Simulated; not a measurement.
What does this script print? It uses an electronic-structure code, Python API.

`run_methods.py`
```python
"""One geometry of C2H5FSSi, method by method."""

from pathlib import Path
import logging
import sys
import warnings

import dft as az
import numpy as np

logging.basicConfig(stream=sys.stdout, format="%(levelname)s %(message)s")
log = logging.getLogger("dft_job")
log.setLevel(logging.INFO)

BASIS_SET = "cc-pVDZ"

GEOMETRY = """
C    -0.81350    0.69550    1.33840
C     0.13000   -0.01240    0.83570
F     1.22370   -0.11170    1.57340
Si    0.19310   -0.89860   -0.77020
S     0.27170    0.52800   -2.36600
H    -0.74620    1.24830    2.28620
H    -1.77240    0.89190    0.80300
H     1.31240   -1.81830   -0.88400
H    -1.14340   -1.64860   -0.89930
H     1.42790    1.07480   -1.91420
"""

warnings.simplefilter("ignore", az.DeckWarning)

geometry = az.Crystal.molecule()
for line in GEOMETRY.strip().splitlines():
    symbol, *xyz = line.split()
    geometry = geometry.atom(symbol, [float(v) for v in xyz])

calculation = geometry.calculation().basis(gaussian=BASIS_SET)

log.info("functional    E (Ha)        dipole (D)   HOMO (eV)  LUMO (eV)")
for name in ["hf", "r2scan0", "hse06", "r2scan"]:
    rep = calculation.functional(name).forces().orbitals().run(threads=1, pin="off", runs_dir="runs").report
    lines = Path(rep["orbitals_path"]).read_text().splitlines()
    field_of = lambda key: [line.split("=")[1].strip() for line in lines if line.startswith(key)]
    orbitals = [(27.211386 * float(e), s, float(n)) for e, s, n in zip(field_of("Ene="), field_of("Spin="), field_of("Occup="))]
    homo = max(e for e, _, n in orbitals if n > 0.5)
    lumo = min(e for e, _, n in orbitals if n < 0.5)
    dipole = 4.803205 * np.linalg.norm(rep["charge_distribution"]["dipole_moment_e_ang"])
    log.info(f"{name:10s} {rep['free_energy_ev'] / 27.211386246:14.6f} {dipole:9.3f} {homo:11.3f} {lumo:10.3f}")
```

`python run_methods.py` gives:
```text
INFO functional    E (Ha)        dipole (D)   HOMO (eV)  LUMO (eV)
INFO hf            -864.543463     0.600     -10.121      3.005
INFO r2scan0       -866.564322     0.541      -7.509     -0.471
INFO hse06         -866.261585     0.537      -6.899     -0.918
INFO r2scan        -866.591356     0.550      -6.353     -1.284
```

Total energies depend on the basis set; only differences at equal settings carry meaning. The geometry is a force-field or estimated start, not a minimum of this method, and the basis set is short of its limit. A lower total doesn't mark the better method: functionals have no common bound, and MP2 and coupled cluster aren't variational. Levels such as HOMO and LUMO are orbital energies: with these approximate functionals they aren't the ionisation energy and electron affinity, and their gap isn't the fundamental gap. For Al to Cl the sets with a tight d function, cc-pV(X+d)Z, are usual. hse06 follows the composition of plane-wave codes, whose totals differ by tens of mHa, up to about 0.1 Ha, from the form usual in Gaussian-basis programs (wpbeh). Timing: 29 s on 1 thread of Arm Neoverse V1, with other jobs on the host, peak memory 0.3 GiB.
